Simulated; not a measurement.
Debugging a rigid scan of one bond length of GeH2O2, SMILES [OH][Ge][OH] (the Python package of the program (0.2.0)).

`scan_geh2o2.py`:
```python
"""Potential curve of GeH2O2 along one bond."""

import dft
import numpy as np


def main() -> None:
    geh2o2 = (
        dft.Crystal.molecule()
        .atom("O", (-1.4465, 0.0657, -0.1634))
        .atom("Ge", (-0.2148, -0.9215, 0.5259))
        .atom("O", (1.227, 0.0641, 0.7854))
        .atom("H", (-1.0671, 0.3914, -1.0634))
        .atom("H", (1.5513, 0.3267, -0.1258))
    )

    symbols = [site.symbol for site in geh2o2.cartesian_sites]
    start = np.array([site.position_ang for site in geh2o2.cartesian_sites])
    axis = (start[4] - start[2]) / np.linalg.norm(start[4] - start[2])
    moving = [4]
    lengths, energies = [0.85, 0.92, 1.0, 1.1, 1.25, 1.5, 1.8, 2.2], []
    for length in lengths:
        xyz = start.copy()
        xyz[moving] += (length - np.linalg.norm(start[4] - start[2])) * axis
        point = dft.Crystal.molecule()
        for symbol, place in zip(symbols, xyz):
            point = point.atom(symbol, place.tolist())
        model = (
            point.calculation()
            .basis(gaussian="def2-SVP")
            .functional("r2scan")
            .stress()
        )
        summary = model.run().report
        energies.append(summary["free_energy_ev"])
        print(f"r = {length:6.3f} A  E = {energies[-1]:.5f} eV  <S^2> = {abs(summary['mean_field']['state']['spin_squared']):.3f}")

    print("energy above the lowest point (eV):", [round(e - min(energies), 3) for e in energies])


if __name__ == "__main__":
    main()
```

```console
$ python scan_geh2o2.py
Traceback (most recent call last):
  File "scan_geh2o2.py", line 42, in <module>
    main()
    ~~~~^^
  File "scan_geh2o2.py", line 34, in main
    summary = model.run().report
              ~~~~~~~~~^^
  ...
dft.RefusalError: invalid value for `basis.gaussian`: such a run doesn't read output.stress; remove what it names
$ echo $?
1
```
(Library frames cut from the traceback.)

What is wrong, and how is it mended?

The fault: a molecule has no stress. Mended:

```diff
--- before
+++ after
@@ -31,3 +31,2 @@
             .functional("r2scan")
-            .stress()
         )
```

With that change:

```console
$ python scan_geh2o2.py
r =  0.850 A  E = -60632.08995 eV  <S^2> = 0.000
r =  0.920 A  E = -60632.51616 eV  <S^2> = 0.000
r =  1.000 A  E = -60632.57902 eV  <S^2> = 0.000
r =  1.100 A  E = -60632.29951 eV  <S^2> = 0.000
r =  1.250 A  E = -60631.55370 eV  <S^2> = 0.000
r =  1.500 A  E = -60630.18511 eV  <S^2> = 0.000
r =  1.800 A  E = -60628.88447 eV  <S^2> = 0.000
r =  2.200 A  E = -60627.80577 eV  <S^2> = 0.000
energy above the lowest point (eV): [0.489, 0.063, 0.0, 0.28, 1.025, 2.394, 3.695, 4.773]
```

Total energies depend on the basis set; only differences at equal settings carry meaning. The rest of the molecule is held rigid at a force-field or estimated start geometry, and the basis set is modest; single-reference methods fail as a bond breaks. The orbitals are restricted, so S² is zero by construction. Toward dissociation an unrestricted state can lie under the restricted one, by tenths of an eV for polar bonds under a functional and by 1 to 2 eV or more for others. Run time: 40 s on 1 thread of Arm Neoverse N1, with other jobs on the host, peak memory 0.18 GiB.
